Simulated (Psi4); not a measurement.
# BP86/def2-SVP (density fitting with def2-universal-jkfit, sweep point 3) run of GeH2 (SMILES [GeH2])

Aim: the vertical ionisation energy of GeH2 at BP86/def2-SVP (density fitting with def2-universal-jkfit, sweep point 3), from 2 runs. 

The results are computed with Psi4 1.11.

2 further runs of the same task are left out: 2 for a known fault of the program. Runs told in other sessions of the task aren't counted.

## 1. The molecule

GeH2 has 3 atoms, charge 0, and is taken as a singlet. As SMILES, `[GeH2]`. Geometry: relaxed at PBE0-D4/def2-TZVP.

Bond lengths: Ge1–H2 1.595 Å, Ge1–H3 1.594 Å. Angles: H2–Ge1–H3 90.6°.

## 2. The energy at BP86/def2-SVP (density fitting with def2-universal-jkfit, sweep point 3)

job.py

```python
import psi4

psi4.set_memory(1600000000)
psi4.set_num_threads(1)
psi4.set_output_file('run.log', False)

mol = psi4.geometry("""
Ge    -1.07733286     0.76552805    -0.49832078
H      1.47965556     1.40520035     0.96187060
H     -0.40232269    -2.17072840    -0.46354982
units au
symmetry c1
""")

psi4.set_options({
    'basis': 'def2-SVP',
    'puream': True,
    'scf_type': 'df',
    'dft_radial_points': 99,
    'dft_spherical_points': 590,
    'df_basis_scf': 'def2-universal-jkfit',
})

e, wfn = psi4.energy('bp86', molecule=mol, return_wfn=True)
print(f'bp86 energy: {e:.10f} Eh')
```

Started as:

```
$ python job.py
```

run.log:

```text
[...]
  Running in c1 symmetry.
[...]
  Nuclear repulsion =   21.473702033599352
[...]
  Multiplicity = 1
[...]
  Nalpha       = 17
  Nbeta        = 17
[...]
    Number of basis functions: 42
[...]
   @DF-RKS iter   1: -2076.80321687439391   -1.93355e+00   5.68345e-02 ADIIS/DIIS
[...]
   @DF-RKS iter   8: -2078.14926623485781   -1.87074e-08   6.55521e-07 DIIS
[...]
    Orbital Energies [Eh]
    ---------------------
    Doubly Occupied:
       1A   -397.152572     2A    -49.182524     3A    -43.811451
       4A    -43.807467     5A    -43.806595     6A     -5.981538
       7A     -4.209224     8A     -4.195790     9A     -4.192771
      10A     -1.112106    11A     -1.108792    12A     -1.106406
      13A     -1.098291    14A     -1.096087    15A     -0.475386
      16A     -0.280636    17A     -0.219029
[...]
  @DF-RKS Final Energy: -2078.14926623485781
   => Energetics <=
    Nuclear Repulsion Energy =             21.4737020335993520
    One-Electron Energy =               -2937.5063161688285618
    Two-Electron Energy =                 917.8460739193817517
    DFT Exchange-Correlation Energy =     -79.9627260190102902
    Empirical Dispersion Energy =           0.0000000000000000
    VV10 Nonlocal Energy =                  0.0000000000000000
    Total Energy =                      -2078.1492662348578051
[...]
 Multipole Moments:
 ------------------------------------------------------------------------------------
     Multipole            Electronic (a.u.)      Nuclear  (a.u.)        Total (a.u.)
 ------------------------------------------------------------------------------------
 L = 1.  Multiply by 2.5417464519 to convert [e a0] to [Debye]
 Dipole X            :         -1.9644503            1.9501117           -0.0143385
 Dipole Y            :          1.2756751           -1.2664574            0.0092177
 Dipole Z            :         -0.0000000           -0.0000000           -0.0000000
 Magnitude           :                                                    0.0170458
[...]
```

Standard output:

```text
bp86 energy: -2078.1492662349 Eh
```

Wall time 4.8 s (1 thread of Intel Xeon Platinum 8259CL at 2.50GHz (Skylake/Cascade Lake), shared host); peak memory 0.4 GiB.

## 3. The doublet cation

geh2.py

```python
import psi4

psi4.set_memory(1600000000)
psi4.set_num_threads(1)
psi4.set_output_file('psi4.out', False)

mol = psi4.geometry("""
1 2
Ge    -1.07733286     0.76552805    -0.49832078
H      1.47965556     1.40520035     0.96187060
H     -0.40232269    -2.17072840    -0.46354982
units bohr
symmetry c1
""")

options = {'basis': 'def2-SVP', 'reference': 'uks', 'puream': True, 'scf_type': 'df', 'dft_radial_points': 99, 'dft_spherical_points': 590, 'df_basis_scf': 'def2-universal-jkfit', 'maxiter': 100}
psi4.set_options(options)

result = psi4.energy('BP86')
print('E =', round(result, 9))
```

Started as:

```
$ python geh2.py
```

psi4.out:

```text
[...]
  Running in c1 symmetry.
[...]
  Nuclear repulsion =   21.473702033599352
[...]
  Multiplicity = 2
[...]
  Nalpha       = 17
  Nbeta        = 16
[...]
    Number of basis functions: 42
[...]
   @DF-UKS iter   1: -2076.63468897346729   -1.76502e+00   5.53640e-02 DIIS/ADIIS
[...]
   @DF-UKS iter   8: -2077.79821463457802   -3.95662e-08   5.72099e-07 DIIS
[...]
   @S^2 Observed:                7.519058728E-01
[...]
    Orbital Energies [Eh]
    ---------------------
    Alpha Occupied:
       1A   -397.485307     2A    -49.512919     3A    -44.141993
       4A    -44.138818     5A    -44.137020     6A     -6.313089
       7A     -4.540145     8A     -4.528956     9A     -4.523737
      10A     -1.443163    11A     -1.440927    12A     -1.436419
      13A     -1.430781    14A     -1.428187    15A     -0.779620
      16A     -0.568733    17A     -0.533332
    Alpha Virtual:
      18A     -0.423946    19A     -0.260949    20A     -0.212206
      21A     -0.082786    22A      0.029040    23A      0.033396
      24A      0.038470    25A      0.042655    26A      0.057255
[...]
  @DF-UKS Final Energy: -2077.79821463457802
   => Energetics <=
    Nuclear Repulsion Energy =             21.4737020335993520
    One-Electron Energy =               -2926.5026261737830282
    Two-Electron Energy =                 906.9205248333184954
    DFT Exchange-Correlation Energy =     -79.6898153277127079
    Empirical Dispersion Energy =           0.0000000000000000
    VV10 Nonlocal Energy =                  0.0000000000000000
    Total Energy =                      -2077.7982146345780166
  UHF NO Occupations:
  HONO-2 :   15  A 1.9996582
  HONO-1 :   16  A 1.9994390
[...]
 Multipole Moments:
 ------------------------------------------------------------------------------------
     Multipole            Electronic (a.u.)      Nuclear  (a.u.)        Total (a.u.)
 ------------------------------------------------------------------------------------
 L = 1.  Multiply by 2.5417464519 to convert [e a0] to [Debye]
 Dipole X            :         -1.8615744            1.9501117            0.0885374
 Dipole Y            :          1.2088884           -1.2664574           -0.0575689
 Dipole Z            :          0.0000000           -0.0000000            0.0000000
 Magnitude           :                                                    0.1056080
[...]
```

The script printed:

```text
E = -2077.798214635
```

Wall time 5.7 s (1 thread of Intel Xeon Platinum 8259CL at 2.50GHz (Skylake/Cascade Lake), shared host); peak memory 0.4 GiB.

## 4. What came out

At BP86/def2-SVP (density fitting with def2-universal-jkfit, sweep point 3):

| quantity | value |
| --- | --- |
| singlet GeH2: total energy | -2078.14927 Eh |
| singlet GeH2: dipole moment | 0.04 D |
| singlet GeH2: HOMO energy | -5.96 eV |
| singlet GeH2: LUMO energy | -4.02 eV |
| singlet GeH2: HOMO–LUMO gap | 1.94 eV |
| doublet cation: total energy | -2077.79821 Eh |
| doublet cation: HOMO energy (highest over α and β) | -14.51 eV |
| doublet cation: LUMO energy (lowest over α and β) | -13.12 eV |
| doublet cation: ⟨S²⟩ | 0.752 |
| vertical ionisation energy (to the doublet cation) | 9.553 eV |

The vertical ionisation energy comes to 9.55 eV (220 kcal/mol). The negative HOMO energy of the first species, 5.96 eV, lies 3.59 eV below that difference.
